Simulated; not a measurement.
# La2Sb: the cost of one run

Program: an electronic-structure code. Level of theory: DFT PBE with spin–orbit coupling, plane waves, PAW (the target; the first runs use scalar-relativistic PBE). These are calculated values, not measurements.

1 further run of the same task is left out (it didn't finish). Runs told in other sessions of the task aren't counted.

## 1. The structure to begin with

The structure is tetragonal, space group I4/mmm (No. 139). The conventional cell has a = 4.644 Å, b = 4.644 Å, c = 18.158 Å, α = 90.00°, β = 90.00°, γ = 90.00°. La (site symmetry mmm) is surrounded by 4 La at 3.28 Å and 4 Sb at 3.41 Å. Around La (site symmetry 4mm) lie 5 Sb at 3.32 to 3.37 Å. Sb (site symmetry 4mm) is surrounded by 9 La at 3.32 to 3.41 Å.

Coordinates:

```cif
data_structure
_symmetry_space_group_name_H-M 'I4/mmm'
_symmetry_Int_Tables_number 139
_cell_length_a 4.6444
_cell_length_b 4.6444
_cell_length_c 18.1581
_cell_angle_alpha 90.000
_cell_angle_beta 90.000
_cell_angle_gamma 90.000
_cell_volume 391.68
loop_
_atom_site_label
_atom_site_type_symbol
_atom_site_symmetry_multiplicity
_atom_site_Wyckoff_symbol
_atom_site_fract_x
_atom_site_fract_y
_atom_site_fract_z
_atom_site_occupancy
La1 La 4 c 0.00000 0.50000 0.00000 1
La2 La 4 e 0.00000 0.00000 0.32030 1
Sb1 Sb 4 e 0.00000 0.00000 0.13770 1
```

## 2. Relaxing cell and atoms (PBE, 6×6×6 mesh)

Input file input.yaml:

```yaml
crystal:
  lattice:
    - [-2.3221894253, 2.3221894253, 9.0790633438]
    - [2.3221894253, -2.3221894253, 9.0790633438]
    - [2.3221894253, 2.3221894253, -9.0790633438]
  atoms:
    - { symbol: La, position: [0.5, 0.0, 0.5] }
    - { symbol: La, position: [0.0, 0.5, 0.5] }
    - { symbol: La, position: [0.3203, 0.3203, 0.0] }
    - { symbol: La, position: [0.6797, 0.6797, 0.0] }
    - { symbol: Sb, position: [0.1377, 0.1377, 0.0] }
    - { symbol: Sb, position: [0.8623, 0.8623, 0.0] }
basis:
  ecutwfc: 420
  ecutrho_ratio: 4
kpoints:
  mp_grid: { grid: [6, 6, 6] }
hamiltonian:
  xc: pbe
scf:
  occupations: { method: gaussian, width: 0.05 }
output:
  forces: true
  stress: true
  eigenvalues: true
relax:
  f_tol: 0.03
  max_steps: 60
  cell: { stress_tol: 0.3 }
```

Command:

```bash
dft run input.yaml --threads 4 --pin off --max-ram 7168MiB --backend cpu --events-out ev --progress --plain --runs-dir out
```

What time and memory should one allow on 4 threads of Intel Xeon 6975P-C (Granite Rapids), shared host?

About 11 s, with a peak of 0.79 GiB.
